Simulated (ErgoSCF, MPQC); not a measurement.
**A workflow on GaHF (SMILES [F][GaH])**

Wanted: a series of 17 runs (UB3PW91/cc-pVDZ, ZAPT2/6-31G*, MP2/6-31G*, UCAM-B3LYP/cc-pVDZ) of FGaH. The setting varied is the integration grid, frozen virtual, subspace error. 

Program for the calculation: MPQC 2.3.1, ErgoSCF 3.8.

13 further runs of the same task are left out: 13 set aside as unsound or not needed.

### 1 The molecule

GaHF: 3 atoms, total charge 0, spin state doublet. As SMILES, `[F][GaH]`. The coordinates come from a PBE0-D4/def2-TZVP relaxation.

Bond lengths: F1–Ga2 1.767 Å, Ga2–H3 1.610 Å. Angles: F1–Ga2–H3 114.1°.

### 2 A single-point energy at UB3PW91/cc-pVDZ (run 1)

The input, mol.in:

```
molecule<Molecule>: (
  symmetry = c1
  unit = angstrom
  { atoms geometry } = {
    F  [ -1.252000       0.451400      -0.644800 ]
    Ga [ 0.292400       0.469800       0.214100 ]
    H  [ 0.948600      -0.985900       0.417400 ]
  }
)
basis<GaussianBasisSet>: (
  name = "cc-pVDZ"
  molecule = $:molecule
  basisdir = "."
  puream = yes
)
mpqc: (
  checkpoint = no
  savestate = no
  restart = no
  do_energy = yes
  do_gradient = no
  optimize = no
  mole<UKS>: (
    molecule = $:molecule
    basis = $:basis
    total_charge = 0
    multiplicity = 2
    memory = 1000000000
    print_evals = yes
    maxiter = 70
    value_accuracy = 1e-08
    functional<StdDenFunctional>: ( name = "B3PW91" )
    integrator<RadialAngularIntegrator>: ( grid = coarse )
    guess_wavefunction<HSOSHF>: (
      molecule = $:molecule
      total_charge = 0
      multiplicity = 2
      memory = 1000000000
      value_accuracy = 1e-3
      basis<GaussianBasisSet>: (
        name = "STO-3G"
        molecule = $:molecule
      )
      guess_wavefunction<ExtendedHuckelWfn>: (
        molecule = $:molecule
        total_charge = 0
        multiplicity = 2
        basis<GaussianBasisSet>: (
          name = "STO-3G"
          molecule = $:molecule
        )
      )
    )
  )
)
```

The basis set cc-pVDZ is read from a file made from the Basis Set Exchange's data (not shown).

The run is started by

```
mpqc -o mol.out mol.in
```

The program printed, shortened:

```text
MPQC: Massively Parallel Quantum Chemistry
[...]
      HSOSSCF::init: total charge = 0
[...]
      iter     1 energy = -1829.6523488499 delta = 5.14069e-01
[...]
  WARNING: BeckeIntegrationWeight usually uses the atomic maximum
           probability radius, however this is not available for
[...]
  Integrated electron density error = 0.012171929066
  iter     1 energy = -2024.4697561250 delta = 3.09473e-01
[...]
  Integrated electron density error = 0.002729277465
  iter    28 energy = -2025.2391947838 delta = 4.29407e-08
  Integrated electron density error = 0.002729277442
  iter    29 energy = -2025.2391947838 delta = 2.43236e-08
  Integrated electron density error = 0.002729277426
  iter    30 energy = -2025.2391947838 delta = 1.66450e-08
  Integrated electron density error = 0.002729277403
  iter    31 energy = -2025.2391947838 delta = 1.53776e-08
[...]
  <S^2>      = 0.754561
  total scf energy = -2025.2391947838
Value of the MolecularEnergy: -2025.2391947838
[...]
        symmetry = c1
[...]
        nbasis = 46
[...]
      nalpha = 21
      nbeta = 20
[...]
```

Run time: 23 s. Hardware: 1 thread of Arm Neoverse V2, shared host; peak memory 0.082 GiB.

### 3 The singlet cation: a single-point energy at UB3PW91/cc-pVDZ (run 2)

mol.in: that of step 2 with these lines changed.

```diff
@@ -25,4 +25,4 @@
     basis = $:basis
-    total_charge = 0
-    multiplicity = 2
+    total_charge = 1
+    multiplicity = 1
     memory = 1000000000
@@ -33,6 +33,6 @@
     integrator<RadialAngularIntegrator>: ( grid = coarse )
-    guess_wavefunction<HSOSHF>: (
+    guess_wavefunction<UHF>: (
       molecule = $:molecule
-      total_charge = 0
-      multiplicity = 2
+      total_charge = 1
+      multiplicity = 1
       memory = 1000000000
@@ -43,11 +43,2 @@
       )
-      guess_wavefunction<ExtendedHuckelWfn>: (
-        molecule = $:molecule
-        total_charge = 0
-        multiplicity = 2
-        basis<GaussianBasisSet>: (
-          name = "STO-3G"
-          molecule = $:molecule
-        )
-      )
     )
```

The basis set cc-pVDZ is read from a file made from the Basis Set Exchange's data (not shown).

The run is started by

```
mpqc -o mol.out mol.in
```

The program printed, shortened:

```text
MPQC: Massively Parallel Quantum Chemistry
[...]
      USCF::init: total charge = 1
[...]
      iter     1 energy = -1998.2278084620 delta = 5.40894e-01
[...]
  WARNING: BeckeIntegrationWeight usually uses the atomic maximum
           probability radius, however this is not available for
[...]
  Integrated electron density error = 0.012051286306
  iter     1 energy = -2024.1640923037 delta = 2.91222e-01
[...]
  Integrated electron density error = 0.002671535212
  iter    26 energy = -2024.9072324958 delta = 7.78183e-08
  Integrated electron density error = 0.002671535192
  iter    27 energy = -2024.9072324958 delta = 3.10202e-08
  Integrated electron density error = 0.002671535070
  iter    28 energy = -2024.9072324958 delta = 2.19583e-08
  Integrated electron density error = 0.002671534972
  iter    29 energy = -2024.9072324958 delta = 1.73406e-08
[...]
  <S^2>      = -0.000000
  total scf energy = -2024.9072324958
Value of the MolecularEnergy: -2024.9072324958
[...]
        symmetry = c1
[...]
        nbasis = 46
[...]
      nalpha = 20
      nbeta = 20
[...]
```

Run time: 21 s. Hardware: 1 thread of Arm Neoverse V2, shared host; peak memory 0.24 GiB.

Runs 3 to 11 aren't shown in full; the table further down has their settings and results.

### 4 The singlet cation: the energy at MP2/6-31G(d) (spherical functions, frozen virtual 2) (run 12)

The input, mol.in:

```
molecule<Molecule>: (
  symmetry = c1
  unit = angstrom
  { atoms geometry } = {
    F  [ -1.252000       0.451400      -0.644800 ]
    Ga [ 0.292400       0.469800       0.214100 ]
    H  [ 0.948600      -0.985900       0.417400 ]
  }
)
basis<GaussianBasisSet>: (
  name = "6-31G*"
  molecule = $:molecule
  basisdir = "."
  puream = yes
)
mpqc: (
  checkpoint = no
  savestate = no
  restart = no
  do_energy = yes
  do_gradient = no
  optimize = no
  mole<MBPT2>: (
    molecule = $:molecule
    basis = $:basis
    memory = 1000000000
    method = mp
    nfzc = 10
    nfzv = 2
    reference<CLHF>: (
      molecule = $:molecule
      basis = $:basis
      total_charge = 1
      memory = 1000000000
      print_evals = yes
      maxiter = 70
      value_accuracy = 1e-08
      guess_wavefunction<CLHF>: (
        molecule = $:molecule
        total_charge = 1
        memory = 1000000000
        value_accuracy = 1e-3
        basis<GaussianBasisSet>: (
          name = "STO-3G"
          molecule = $:molecule
        )
      )
    )
  )
)
```

The basis set 6-31G* is read from a file made from the Basis Set Exchange's data (not shown).

The run is started by

```
mpqc -o mol.out mol.in
```

The program printed, shortened:

```text
MPQC: Massively Parallel Quantum Chemistry
[...]
      CLSCF::init: total charge = 1
[...]
      nbasis = 24
[...]
      iter     1 energy = -1998.2278995830 delta = 5.40894e-01
[...]
  LUMO is    21   A =  -0.305090
  total scf energy = -2022.6659214193
  WARNING: MBPT2: gap between frozen and active virtual orbitals is 0.0682098 au
[...]
  MP2 correlation energy [au]:         -0.322630716480
  MP2 energy [au]:                   -2022.988552135803
Value of the MolecularEnergy: -2022.9885521358
[...]
        symmetry = c1
[...]
```

Run time: 2 s. Hardware: 1 thread of Arm Neoverse V2, shared host; peak memory 0.24 GiB.

Runs 13 to 16 aren't shown in full; the table further down has their settings and results.

### 5 A single-point energy at UCAM-B3LYP/cc-pVDZ (subspace error 1e-08) (run 17)

The input, mol.xyz:

```xyz
3
FGaH
F     -1.252000     0.451400    -0.644800
Ga     0.292400     0.469800     0.214100
H      0.948600    -0.985900     0.417400
```

The input, job.ego:

```
set_nthreads("env")
molecule "mol.xyz"
scf.output_mulliken_pop = 1
charge = 0
scf.convergence_threshold = 1e-06
basis = "cc-pVDZ"
scf.purification_subspace_err_limit = 1e-08
tmpdir = "."
spin_polarization = 1
scf.max_number_of_iterations = 70
run "Camb3lyp"
```

The basis set cc-pVDZ is read from a file made from the Basis Set Exchange's data (not shown).

The run is started by

```
ergo job.ego
```

The program printed, shortened:

```text
[...]
INSC SCF_general constructor, number of basis functions: 46
[...]
INSC Energy   1 =      -1162.78315918993
[...]
INDE PURIFICATION CONVERGED after 44 iterations
[...]
INDE PURIFICATION CONVERGED after 37 iterations
[...]
INDE PURIFICATION CONVERGED after 34 iterations
[...]
INDE E(LUMO) - E(HOMO) <=          0.36265817349 =          9.86843168133 eV
[...]
INSC Energy  17 =      -2025.35347911664  ( diff     -0.000000000464752 )
[...]
RESC CONVERGED after  17 iterations.
RESC FINAL ENERGY:      -2025.35347911664
RESC FINAL <S2> =          0.75628094858
[...]
INSC SCF: dipole_moment_x [atomic units] =       0.72416235
INSC SCF: dipole_moment_y [atomic units] =       0.07013294
INSC SCF: dipole_moment_z [atomic units] =       0.40952761
[...]
```

It took 54 s on 1 thread of Arm Neoverse V2, shared host; peak memory 0.26 GiB.

### 6 The series

```csv
run,level,integration grid,frozen virtual,subspace error,partner,energy (Eh),wall time
1,UB3PW91/cc-pVDZ,coarse,–,–,base,-2025.239195,23 s
2,UB3PW91/cc-pVDZ,coarse,–,–,cation,-2024.907232,21 s
3,UB3PW91/cc-pVDZ,medium,–,–,base,-2025.239311,28 s
4,UB3PW91/cc-pVDZ,medium,–,–,cation,-2024.907527,26 s
5,UB3PW91/cc-pVDZ,fine,–,–,base,-2025.239392,36 s
6,UB3PW91/cc-pVDZ,fine,–,–,cation,-2024.907605,37 s
7,UB3PW91/cc-pVDZ,xfine,–,–,base,-2025.239543,59 s
8,UB3PW91/cc-pVDZ,xfine,–,–,cation,-2024.907768,82 s
9,UB3PW91/cc-pVDZ,ultrafine,–,–,base,-2025.239542,1.8 min
10,UB3PW91/cc-pVDZ,ultrafine,–,–,cation,-2024.907766,2.4 min
11,"ZAPT2/6-31G* (spherical functions, frozen virtual 2)",–,2,–,base,-2023.302066,2.2 s
12,"MP2/6-31G* (spherical functions, frozen virtual 2)",–,2,–,cation,-2022.988552,2 s
13,"ZAPT2/6-31G* (spherical functions, frozen virtual 0)",–,0,–,base,-2023.384183,2.2 s
14,"MP2/6-31G* (spherical functions, frozen virtual 0)",–,0,–,cation,-2023.069335,2 s
15,UCAM-B3LYP/cc-pVDZ (subspace error 0.0001),Turbo,–,0.0001,base,-2025.353479,55 s
16,UCAM-B3LYP/cc-pVDZ (subspace error 1e-06),Turbo,–,1e-06,base,-2025.353479,54 s
17,UCAM-B3LYP/cc-pVDZ (subspace error 1e-08),Turbo,–,1e-08,base,-2025.353479,54 s
```

Convergence of the total energy of doublet GaHF with the integration grid, against the last point:

```csv
integration grid,from the last (mEh),wall time
coarse,+0.348,23 s
medium,+0.232,28 s
fine,+0.151,36 s
xfine,-0.001,59 s
ultrafine,+0.000,1.8 min
```

Convergence of the vertical ionisation energy (to the singlet cation) of doublet GaHF with the integration grid, against the last point:

```csv
integration grid,from the last (eV),wall time
coarse,+0.0051,44 s
medium,+0.0002,54 s
fine,+0.0003,73 s
xfine,-0.0000,2.3 min
ultrafine,+0.0000,4.2 min
```

### 7 Results

```
                                                                              quantity           value
                                              run 17, UCAM-B3LYP/cc-pVDZ: total energy  -2025.35348 Eh
                                             run 17, UCAM-B3LYP/cc-pVDZ: dipole moment          2.12 D
                                                      run 17, UCAM-B3LYP/cc-pVDZ: ⟨S²⟩           0.756
   vertical ionisation energy (to the singlet cation) (run 1, integration grid coarse)        9.033 eV
   vertical ionisation energy (to the singlet cation) (run 3, integration grid medium)        9.028 eV
     vertical ionisation energy (to the singlet cation) (run 5, integration grid fine)        9.028 eV
    vertical ionisation energy (to the singlet cation) (run 7, integration grid xfine)        9.028 eV
vertical ionisation energy (to the singlet cation) (run 9, integration grid ultrafine)        9.028 eV
```

**Reading.** For the total energy of doublet GaHF to stay within 0.1 mEh of the last point, xfine is the first point of the series from which all later ones do (59 s against 1.8 min). For the vertical ionisation energy (to the singlet cation) of doublet GaHF to stay within 0.001 eV of the last point, medium is the first point of the series from which all later ones do (54 s against 4.2 min). Totals of different functionals can't be ranked against each other. All runs together took 12 min, the longest 2.4 min.
